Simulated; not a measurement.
# CaFe2As2: the cost of one run

Method: DFT PBE, scalar-relativistic, plane waves, PAW.

## (1) The structure to begin with

The structure is orthorhombic, space group Fmmm (No. 69). The conventional cell has a = 5.462 Å, b = 5.582 Å, c = 11.509 Å, α = 90.00°, β = 90.00°, γ = 90.00°. Ca (site symmetry mmm) is surrounded by 8 As at 3.14 to 3.19 Å and 8 Fe at 3.48 Å. Fe (site symmetry 222) is surrounded by 4 As at 2.36 Å. Around As (site symmetry mm2) lie 4 Fe at 2.36 Å and 4 Ca at 3.14 to 3.19 Å.

As a file:

```
CELL_PARAMETERS angstrom
0.00000 2.79077 5.75456
0.00000 2.79077 -5.75456
-5.46225 0.00000 0.00000
ATOMIC_POSITIONS crystal
Ca 0.00000 0.00000 0.50000
Fe 0.50000 0.00000 0.75000
Fe 0.50000 0.00000 0.25000
As 0.36487 0.63513 0.50000
As 0.63513 0.36487 0.50000
Ca 0.50000 0.50000 0.00000
Fe 0.00000 0.50000 0.25000
Fe 0.00000 0.50000 0.75000
As 0.86487 0.13513 0.00000
As 0.13513 0.86487 0.00000
```

An earlier run at PBE left this cell at 17.544 Å³/atom and 0.01 GPa (8×8×8 mesh). The large moments point both ways and cancel.

## (2) Field gradients and densities at the nuclei

File input.yaml:

```yaml
crystal:
  lattice:
    - [0.0, 2.7907687168, 5.754564161]
    - [0.0, 2.7907687168, -5.754564161]
    - [-5.462247173, 0.0, 0.0]
  atoms:
    - { symbol: Ca, position: [1.0, 0.0, -0.5] }
    - { symbol: Fe, position: [0.5, 0.0, -0.25], spin: 1.95 }
    - { symbol: Fe, position: [1.5, 0.0, -0.75], spin: 1.95 }
    - { symbol: As, position: [1.3648730348, -0.3648732063, -0.5] }
    - { symbol: As, position: [0.6351269652, 0.3648732063, -0.5] }
    - { symbol: Ca, position: [1.5, 0.5, 0.0] }
    - { symbol: Fe, position: [1.0, 0.5, 0.25], spin: -1.95 }
    - { symbol: Fe, position: [2.0, 0.5, -0.25], spin: -1.95 }
    - { symbol: As, position: [1.8648732063, 0.1351269652, 0.0] }
    - { symbol: As, position: [1.1351267937, 0.8648730348, 0.0] }
basis:
  ecutwfc: 420
  ecutrho_ratio: 4
kpoints:
  mp_grid: { grid: [8, 8, 8] }
hamiltonian:
  xc: pbe
scf:
  occupations: { method: gaussian, width: 0.05 }
  lower_state_search: "off"
output:
  forces: true
  stress: true
  eigenvalues: true
  populations: true
  efg:
    contact_densities: true
    quadrupole_moments_barn: { Ca: -0.0408, Fe: 0.16, As: 0.311 }
magnetization:
  spin_polarized: true
checkpoint:
  read: start.run
  write: ck
  compress: false
  write_wavefunctions: false
  write_every: 100000
```

It reads its starting density from start.run, saved by an earlier run on this cell.

Started as:

```sh
dft run input.yaml --threads 2 --pin off --max-ram 5120MiB --backend cpu --events-out ev --progress --plain --runs-dir out
```

What time and memory should one allow on 2 threads of Intel Xeon 6975P-C (Granite Rapids), shared host?

About 50 s, with a peak of 2.2 GiB.
